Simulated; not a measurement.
# Te3As2: one candidate structure, part 3 of 3

Where does Te3As2 go from the start given, Mg3P2 type (Pn-3m, No. 224)?

DFT PBE, scalar-relativistic, plane waves, PAW. The steps go on from the part before.

## Step 4: Variant: preconditioner local_kerker

The input, input.yaml:

```yaml
crystal:
  lattice:
    - [6.9025668259, 0.0, 0.0]
    - [0.0, 6.9025668259, 0.0]
    - [0.0, 0.0, 6.9025668259]
  atoms:
    - { symbol: Te, position: [0.0, 0.5, 0.5] }
    - { symbol: Te, position: [0.0, 0.5, 0.0] }
    - { symbol: Te, position: [0.5, 0.0, 0.5] }
    - { symbol: Te, position: [0.0, 0.0, 0.5] }
    - { symbol: Te, position: [0.5, 0.0, 0.0] }
    - { symbol: Te, position: [0.5, 0.5, 0.0] }
    - { symbol: As, position: [0.25, 0.25, 0.25] }
    - { symbol: As, position: [0.25, 0.75, 0.75] }
    - { symbol: As, position: [0.75, 0.75, 0.25] }
    - { symbol: As, position: [0.75, 0.25, 0.75] }
basis:
  ecutwfc: 420
kpoints:
  mp_grid: { grid: [6, 6, 6] }
hamiltonian:
  xc: pbe
scf:
  occupations: { method: gaussian, width: 0.1 }
  mixing: { preconditioner: local_kerker }
output:
  forces: true
  eigenvalues: true
  stress: true
```

The run is started by

```bash
$ dft run input.yaml --threads 1 --pin off --max-ram 2560MiB --backend cpu --events-out ev --progress --plain --runs-dir out
```

The program printed, shortened:

```text
Warning: RAYON_NUM_THREADS=1 ignored (pool sized by the plan → 1); use --threads N
[...]
Pseudopotentials: kind: paw
Pseudopotential: Te, paw, valence charge 16, recommended cutoff 420 eV (normal), Te.paw
Pseudopotential: As, paw, valence charge 15, recommended cutoff 420 eV (normal), As.paw
Functional definition: PBE
[...]
Crystal: 10 atoms, lattice volume = 328.876 Å³
[...]
  atom   5  Te     0.00000000    -0.00000000     0.00000000
  atom   6  Te    -0.00000000    -0.00000000    -0.00000000
  atom   7  As    -0.00000000    -0.00000000    -0.00000000
  atom   8  As    -0.00000000    -0.00000000     0.00000000
[...]
--- Stress (GPa, compression-positive) ---
        0.032486       0.000000       0.000000
        0.000000       0.032486       0.000000
        0.000000       0.000000       0.032486
  P = ⅓ Tr σ = 0.0325 GPa (0.325 kbar)
--- Band table (eV; the first three rows and the last of 20) ---
[...]
```

Wall time 18 s (1 thread of Intel Xeon 6975P-C (Granite Rapids), shared host); peak memory 0.83 GiB.

| run | ending | energy change | pressure (GPa) | gap (eV) | force (eV/Å) | cycles | time |
| --- | --- | --- | --- | --- | --- | --- | --- |
| step 3 | converged | 0 | 0.0 | 0.00 | 0.00 | - | 1.7 min |
| variant | converged | 0.0 meV/atom | 0.0 | 0.00 | 0.00 | 7 | 18 s |

The changed mixing doesn't alter the result here (within 0.5 meV/atom).

## Step 5: Relaxation repeated from the new cell

The input, input.yaml:

```yaml
crystal:
  lattice:
    - [6.9025668259, 0.0, 0.0]
    - [0.0, 6.9025668259, 0.0]
    - [0.0, 0.0, 6.9025668259]
  atoms:
    - { symbol: Te, position: [0.0, 0.5, 0.5] }
    - { symbol: Te, position: [0.0, 0.5, 0.0] }
    - { symbol: Te, position: [0.5, 0.0, 0.5] }
    - { symbol: Te, position: [0.0, 0.0, 0.5] }
    - { symbol: Te, position: [0.5, 0.0, 0.0] }
    - { symbol: Te, position: [0.5, 0.5, 0.0] }
    - { symbol: As, position: [0.25, 0.25, 0.25] }
    - { symbol: As, position: [0.25, 0.75, 0.75] }
    - { symbol: As, position: [0.75, 0.75, 0.25] }
    - { symbol: As, position: [0.75, 0.25, 0.75] }
basis:
  ecutwfc: 420
kpoints:
  mp_grid: { grid: [6, 6, 6] }
hamiltonian:
  xc: pbe
scf:
  occupations: { method: gaussian, width: 0.1 }
output:
  forces: true
  stress: true
  eigenvalues: true
relax:
  adjacent_minimum: "off"
  f_tol: 0.01
  max_steps: 80
  cell: { stress_tol: 0.05 }
```

The run is started by

```bash
$ dft run input.yaml --threads 1 --pin off --max-ram 2560MiB --backend cpu --events-out ev --progress --plain --runs-dir out
```

The program printed:

```text
Warning: RAYON_NUM_THREADS=1 ignored (pool sized by the plan → 1); use --threads N
Engine: dft, x86_64-unknown-linux-gnu
Pseudopotentials: kind: paw
Pseudopotential: Te, paw, valence charge 16, recommended cutoff 420 eV (normal), Te.paw
Pseudopotential: As, paw, valence charge 15, recommended cutoff 420 eV (normal), As.paw
Functional definition: PBE
  parameter kappa = 0.804
  parameter beta = 0.06672455060314922
  exchange = pbe_x(kappa = kappa, mu = beta*pi^2/3)
  correlation = pbe_c(beta = beta)
Crystal: 10 atoms, lattice volume = 328.876 Å³
Basis set: ecut = 420 eV, 6451 PW (Γ), exchange–correlation on 96×96×96 points (8 copies of the dense FFT grid, shifted against one another)
Bands: 94, of which v1, the nominal top of the filled ones, is band 78 counted from 1 (77 counted from 0)
Symmetry: 48 space group operations
Space group: Pn-3m (ITA 224), of the structure as read, at distance tolerance 6.9e-5 Å
k-points: 20 of 216
Non-local potential: Te, projectors of the file, l = 0: 2, l = 1: 2, l = 2: 2, l = 3: 2
Non-local potential: As, projectors of the file, l = 0: 2, l = 1: 2, l = 2: 3, l = 3: 1
PAW form: soft (Blöchl's): semilocal exchange-correlation on the pseudo side does not see the compensation charge
PAW one-centre angular grid: Te, 590 points (default); XC on 64 Gauss nodes
PAW one-centre angular grid: As, 590 points (default); XC on 64 Gauss nodes
Initial density: superposition of atomic densities (neutral atoms: chi_scale 0, normalization atom), corrected by the library's trained network
Initial wavefunctions: pseudopotential atomic-orbital guess
Functional: x = pbe(κ = 0.804, μ = 0.2195149727645171), c = pbe(β = 0.06672455060314922)
SCF iter   1: F=—  HF=-61301.281709 eV  |F-HF|=—  |Δ(HF+E_count)|=         —  Δρ=2.12e-3  dr2=2.63e-2  ethr=1.77e-3  ⟨swp⟩=8.8  Hψ=7651  notcnv=0
preconditioner: auto → LDOS  [metal: Δε(μ)=0.036 eV  Ē_g=8.318 eV  σ=0.100 eV  W_gap=0.20  n_scr=80 (ndim 8)  ℏωp=15.3 eV  f_vac=0.142  D(μ)=3.32/eV (n_scr^D=18)  β→1.0]
SCF iter   2: F=—  HF=-61301.281684 eV  |F-HF|=—  |Δ(HF+E_count)|=   2.52e-5  Δρ=1.16e-3  dr2=1.11e-2  ethr=1.69e-5  ⟨swp⟩=2.9  Hψ=4026  notcnv=0  defer=77
SCF iter   3: F=—  HF=-61301.278770 eV  |F-HF|=—  |Δ(HF+E_count)|=   2.91e-3  Δρ=1.35e-4  dr2=9.68e-5  ethr=7.12e-6  ⟨swp⟩=2.0  Hψ=2192  notcnv=0  defer=77
SCF iter   4: F=—  HF=-61301.278933 eV  |F-HF|=—  |Δ(HF+E_count)|=   1.64e-4  Δρ=5.24e-5  dr2=7.91e-6  ethr=6.20e-8  ⟨swp⟩=2.1  Hψ=3269  notcnv=0  defer=77
SCF iter   5: F=—  HF=-61301.278925 eV  |F-HF|=—  |Δ(HF+E_count)|=   8.28e-6  Δρ=1.57e-5  dr2=6.43e-7  ethr=5.07e-9  ⟨swp⟩=2.0  Hψ=3290  notcnv=0  defer=77
SCF iter   6: F=—  HF=-61301.278928 eV  |F-HF|=—  |Δ(HF+E_count)|=   3.08e-6  Δρ=6.08e-6  dr2=1.55e-7  ethr=6.41e-11  ⟨swp⟩=11.2  Hψ=9481  notcnv=0
SCF iter   7: F=-61301.278928 eV  HF=-61301.278928 eV  |F-HF|=1.72e-8  |Δ(HF+E_count)|=   4.63e-8  Δρ=1.35e-6  dr2=7.84e-9  ethr=6.41e-11  ⟨swp⟩=5.0  Hψ=6142  notcnv=0
SCF 1 converged in 7 iterations: F = -61301.278928 eV  dr2 = 7.84e-9
relax step   1: F+E_penalty+E_count = -61301.27892811 eV  Δ(F+E_penalty+E_count) = +0.000e0 eV  max|allowed force component| = 1.070e-18 eV/Å  Δτ_max = 0.0000 Å  P = +0.032 GPa  Ω = 328.876 Å³  (7 SCF iters, dr2 threshold 1.00e-7 eV, accepted)
Initial density: handed on by an earlier stage of this run
Initial wavefunctions: pseudopotential atomic-orbital guess (no wavefunctions were taken with the density)
iter 1 solved again at ethr=1.50e-7 eV; its pass at ethr=3.10e-3 eV (dr2=2.34e-4 eV) is discarded
SCF iter   1: F=—  HF=-61301.278941 eV  |F-HF|=—  |Δ(HF+E_count)|=         —  Δρ=1.36e-6  dr2=8.24e-9  ethr=1.50e-7  ⟨swp⟩=3.7  Hψ=12000  notcnv=0
eigensolver tolerance schedule: the retry pair's looser diagonalisation over-reported the residual by 28374.81 of it (diagonalisation noise at an unbounded share of the residual, at the tolerance the schedule requests for it); recorded, not acted on — ethr = c·dr2/N_el stays at c = 1.0e-1
preconditioner: auto → LDOS  [metal: Δε(μ)=0.012 eV  Ē_g=8.307 eV  σ=0.100 eV  W_gap=0.07  n_scr=80 (ndim 8)  ℏωp=15.3 eV  f_vac=0.149  D(μ)=3.38/eV (n_scr^D=18)  β→1.0]
SCF iter   2: F=—  HF=-61301.278928 eV  |F-HF|=—  |Δ(HF+E_count)|=   1.29e-5  Δρ=9.87e-7  dr2=5.58e-9  ethr=5.28e-12  ⟨swp⟩=4.1  Hψ=4427  notcnv=0
SCF iter   3: F=—  HF=-61301.278928 eV  |F-HF|=—  |Δ(HF+E_count)|=   1.59e-9  Δρ=2.58e-7  dr2=2.36e-10  ethr=3.58e-12  ⟨swp⟩=2.0  Hψ=3445  notcnv=0
SCF iter   4: F=-61301.278928 eV  HF=-61301.278928 eV  |F-HF|=2.91e-11  |Δ(HF+E_count)|=  6.18e-10  Δρ=5.90e-8  dr2=9.87e-12  ethr=1.00e-12  ⟨swp⟩=7.7  Hψ=7178  notcnv=0
SCF 2 converged in 4 iterations: F = -61301.278928 eV  dr2 = 9.87e-12
relax step   2: F+E_penalty+E_count = -61301.27892811 eV  Δ(F+E_penalty+E_count) = -6.796e-9 eV  max|allowed force component| = 1.113e-18 eV/Å  Δτ_max = 0.0000 Å  P = +0.032 GPa  Ω = 328.876 Å³  stress off target by 3.25e-2 GPa  SCF on the basis re-selected at this cell (its energy is not comparable with the rows above)  (4 SCF iters)
basis re-selected at this cell: Δ(F+E_penalty+E_count) = -6.796e-9 eV, ΔP = +0.000 GPa vs the last step (what re-selecting the basis moved, of the pressure what is left beyond the Pulay correction that the steps carried, after the strain that the cell walked since its last selection, with what the two solves' SCF thresholds leave and, on support functions, any second-order correction that the steps lacked; it is no measure of the basis error at this ecutwfc). This SCF's stress stands 3.25e-2 GPa from its target on what of the cell is left free (relax.cell.stress_tol is 5.00e-2 GPa) and its largest allowed force component is 1.11e-18 eV/Å (relax.f_tol is 1.00e-2 eV/Å): within both
SCF converged after 4 iterations
Free energy (F): -61301.278928 eV
Harris-Foulkes:  -61301.278928 eV  (|F-HF|=2.91e-11)
Internal energy: -61301.262018 eV  (E = F + TS)
E sigma→0 (E₀):  -61301.270473 eV
Entropy (-TS):   -0.016910 eV (-1.691 meV/atom)
Fermi energy:    7.618692 eV
--- Per-component energies (eV) ---
  E_band       = -2803.132223
  E_kinetic    = 1483.352462
  E_local      = -16843.572925  (includes V_loc(G=0)·N_el)
  E_nonlocal   = -4547.991354
  E_hartree    = 9689.365811
  E_xc         = -1058.347711
  E_vxc        = -935.168354  (∫ρ·V_xc dr)
  E_paw        = -35306.401132  (= ΣΔE_a)
  E_vpaw       = -1338.482568  (= ΣTr[D̂ρ^β])
  E_aug_tail   = -0.001143  (compensation charges beyond the density's cutoff)
  E_ewald      = -14717.666026
  E_smearing   = -0.016910  (= −TS)
  E_closure    = 0.000000  (closes the sum)
  Σ components = -61301.278928   (vs F -61301.278928, Δ=0.00e0)
--- Forces (eV/Å), atoms counted from 1 ---
  atom   1  Te     0.00000000     0.00000000     0.00000000
  atom   2  Te     0.00000000     0.00000000    -0.00000000
  atom   3  Te     0.00000000     0.00000000     0.00000000
  atom   4  Te     0.00000000     0.00000000    -0.00000000
  atom   5  Te     0.00000000     0.00000000    -0.00000000
  atom   6  Te    -0.00000000    -0.00000000     0.00000000
  atom   7  As     0.00000000     0.00000000     0.00000000
  atom   8  As     0.00000000     0.00000000     0.00000000
  atom   9  As     0.00000000     0.00000000    -0.00000000
  atom  10  As     0.00000000     0.00000000     0.00000000
  max |Σ_I F_I| component: 1.01e-18 eV/Å
--- Stress (GPa, compression-positive) ---
        0.032492       0.000000       0.000000
        0.000000       0.032492       0.000000
        0.000000       0.000000       0.032492
  P = ⅓ Tr σ = 0.0325 GPa (0.325 kbar)
--- Band table (eV; the first three rows and the last of 20) ---
  k-point 0: bands = ["-29.5736", "-29.5664", "-29.5664", "-29.5591", "-29.5591", "-29.5591", "-29.5584", "-29.5584", "-29.5584", "-29.5488", "-29.5488", "-29.5362", "-29.5265", "-29.5265", "-29.5265", "-29.5262", "-29.5262", "-29.5262", "-29.5261", "-29.5261", "-29.5261", "-29.5252", "-29.5252", "-29.5252", "-29.5210", "-29.5148", "-29.5148", "-29.5102", "-29.5102", "-29.5090", "-28.5775", "-28.5775", "-28.5770", "-28.5770", "-28.5770", "-28.5767", "-28.5767", "-28.5767", "-28.4881", "-28.4881", "-28.4878", "-28.4878", "-28.4878", "-28.4877", "-28.4877", "-28.4877", "-28.4598", "-28.4595", "-28.4595", "-28.4595", "-6.0044", "-4.2746", "-4.2746", "-3.3656", "-3.3656", "-3.3656", "-2.8383", "-2.8383", "-2.4583", "-0.4172", "2.0363", "2.0363", "2.0363", "3.5973", "3.5973", "3.5973", "4.3815", "4.3815", "4.3815", "5.7963", "5.7963", "5.7963", "6.0794", "6.0794", "6.0794", "6.4767", "8.2865", "8.2865", "8.4548", "8.4548", "8.4548", "9.2556", "9.2556", "9.2556", "10.2198", "10.2198", "10.2198", "10.4441", "10.4441", "10.4441", "10.9288", "12.6797", "12.6797", "12.6797"]
  k-point 1: bands = ["-29.5728", "-29.5666", "-29.5650", "-29.5591", "-29.5590", "-29.5590", "-29.5585", "-29.5584", "-29.5584", "-29.5497", "-29.5481", "-29.5370", "-29.5265", "-29.5265", "-29.5265", "-29.5263", "-29.5263", "-29.5261", "-29.5261", "-29.5261", "-29.5261", "-29.5253", "-29.5253", "-29.5253", "-29.5208", "-29.5153", "-29.5147", "-29.5107", "-29.5102", "-29.5093", "-28.5775", "-28.5775", "-28.5770", "-28.5770", "-28.5770", "-28.5768", "-28.5767", "-28.5767", "-28.4880", "-28.4880", "-28.4878", "-28.4878", "-28.4878", "-28.4877", "-28.4877", "-28.4877", "-28.4598", "-28.4595", "-28.4595", "-28.4595", "-5.9386", "-4.5564", "-4.2062", "-3.3632", "-3.3632", "-3.1240", "-2.9836", "-2.8336", "-2.3805", "-0.5778", "2.0435", "2.0435", "2.3450", "3.4178", "3.4178", "3.7613", "4.5124", "4.5890", "4.5890", "5.5087", "5.5087", "5.6618", "5.7556", "6.5413", "6.5413", "6.9262", "7.0836", "8.2199", "8.3386", "8.3386", "8.7685", "9.3134", "9.3408", "9.3408", "9.9192", "9.9192", "10.2116", "10.2454", "10.3491", "10.3491", "11.1433", "12.8616", "12.9768", "13.0373"]
  k-point 2: bands = ["-29.5709", "-29.5674", "-29.5614", "-29.5590", "-29.5587", "-29.5587", "-29.5586", "-29.5583", "-29.5583", "-29.5525", "-29.5460", "-29.5395", "-29.5265", "-29.5265", "-29.5264", "-29.5264", "-29.5264", "-29.5262", "-29.5262", "-29.5262", "-29.5260", "-29.5254", "-29.5254", "-29.5254", "-29.5199", "-29.5167", "-29.5141", "-29.5120", "-29.5102", "-29.5097", "-28.5774", "-28.5773", "-28.5771", "-28.5769", "-28.5769", "-28.5769", "-28.5768", "-28.5768", "-28.4880", "-28.4880", "-28.4879", "-28.4878", "-28.4878", "-28.4878", "-28.4877", "-28.4877", "-28.4597", "-28.4596", "-28.4595", "-28.4595", "-5.7438", "-5.0162", "-4.0068", "-3.3584", "-3.3584", "-3.3224", "-2.8851", "-2.8239", "-2.0492", "-0.9881", "2.0533", "2.0533", "3.1680", "3.2172", "3.2172", "4.1658", "4.6070", "4.6070", "4.8595", "5.1678", "5.6215", "5.6723", "5.6723", "5.6765", "7.0449", "7.0449", "7.2871", "7.9363", "8.0899", "8.0899", "8.3763", "9.2533", "9.2533", "9.6105", "9.6105", "9.7264", "9.8359", "10.1761", "10.2074", "10.2074", "11.7225", "13.1127", "13.2078", "13.6985"]
  k-point 19: bands = ["-29.5587", "-29.5584", "-29.5584", "-29.5580", "-29.5580", "-29.5574", "-29.5552", "-29.5552", "-29.5552", "-29.5551", "-29.5551", "-29.5551", "-29.5268", "-29.5268", "-29.5268", "-29.5266", "-29.5266", "-29.5266", "-29.5262", "-29.5262", "-29.5262", "-29.5258", "-29.5258", "-29.5258", "-29.5150", "-29.5150", "-29.5150", "-29.5149", "-29.5149", "-29.5149", "-28.5772", "-28.5772", "-28.5772", "-28.5771", "-28.5771", "-28.5771", "-28.5767", "-28.5767", "-28.4880", "-28.4880", "-28.4880", "-28.4880", "-28.4880", "-28.4875", "-28.4875", "-28.4875", "-28.4597", "-28.4597", "-28.4597", "-28.4594", "-4.8304", "-4.8304", "-4.8304", "-3.8870", "-3.8870", "-3.8870", "-3.3596", "-1.3864", "-1.3864", "-1.3864", "3.0117", "3.4515", "3.4515", "3.4515", "3.7562", "3.7562", "4.3431", "4.3431", "4.3431", "5.2337", "5.2337", "5.2337", "5.7954", "5.7954", "6.7330", "6.7330", "6.7330", "7.0601", "7.0601", "7.0601", "7.3067", "9.9082", "9.9082", "9.9082", "10.0455", "10.0455", "10.1638", "10.1638", "10.1638", "10.2751", "13.0926", "13.6896", "13.6896", "13.6896"]
--- Relaxed structure (1 steps of the walk, 1 accepted, 1 SCFs on fresh bases) ---
  F+E_penalty+E_count = -61301.27892811 eV   max|allowed force component| = 1.113e-18 eV/Å   (the final SCF, on the basis selected at the relaxed cell)
  cell:  # Å, volume = 328.8758 Å³
    - [6.9025668259, 0.0, 0.0]
    - [0.0, 6.9025668259, 0.0]
    - [0.0, 0.0, 6.9025668259]
  atoms:
    - { symbol: Te, position: [0.0, 0.49999999999999994, 0.49999999999999994] }
    - { symbol: Te, position: [0.0, 0.49999999999999994, 0.0] }
    - { symbol: Te, position: [0.49999999999999994, 0.0, 0.49999999999999994] }
    - { symbol: Te, position: [0.0, 0.0, 0.49999999999999994] }
    - { symbol: Te, position: [0.49999999999999994, 0.0, 0.0] }
    - { symbol: Te, position: [0.49999999999999994, 0.49999999999999994, 0.0] }
    - { symbol: As, position: [0.24999999999999997, 0.24999999999999997, 0.24999999999999997] }
    - { symbol: As, position: [0.24999999999999997, 0.75, 0.75] }
    - { symbol: As, position: [0.75, 0.75, 0.24999999999999997] }
    - { symbol: As, position: [0.75, 0.24999999999999997, 0.75] }
```

It took 45 s on 1 thread of Intel Xeon 6975P-C (Granite Rapids), shared host; peak memory 0.85 GiB.

The steps of the relaxation:

| step | E - E(step 1) (eV/cell) | largest force component (eV/Å) | pressure (GPa) | volume (Å³) |
| --- | --- | --- | --- | --- |
| 1 | 0.0000 | 0.0000 | 0.03 | 328.88 |
| 2 | 0.0000 | 0.0000 | 0.03 | 328.88 |

Step 1 is the start. Step 2 repeats the geometry before it on a plane-wave basis chosen anew for that cell, so its energy need not be comparable with the rows above.

|  | before | after | change |
| --- | --- | --- | --- |
| a (Å) | 6.903 | 6.903 | 0.0 % |
| b (Å) | 6.903 | 6.903 | 0.0 % |
| c (Å) | 6.903 | 6.903 | 0.0 % |
| volume (Å³/atom) | 32.89 | 32.89 | 0.0 % |
| shortest distance (Å) | 2.989 | 2.989 | 0.0 % |
| space group (0.01 Å) | Pn-3m | Pn-3m | same |

The run keeps the 48 symmetry operations of the start, so it could not have lowered the symmetry.

## Step 6: Results

What follows sums up all 3 parts. Changes of volume or cell count from the first structure of part 1.

Formation energies count from the elements, computed with the same settings in runs not shown here.

| quantity | value |
| --- | --- |
| cell | a = 6.903 Å, b = 6.903 Å, c = 6.903 Å, α = 90.00°, β = 90.00°, γ = 90.00° |
| space group | Pn-3m (No. 224) |
| volume | 32.89 Å³/atom |
| gap on the mesh | none (metal) |
| formation energy from the elements | +0.302 eV/atom |

What this shows: The space group stayed Pn-3m, and from the first guess the volume went from 30.51 to 32.89 Å³/atom. The formation energy of +0.30 eV/atom is positive, so the elements lie lower than this structure; another structure of the compound can lie lower. Spin-orbit coupling is left out for Te.
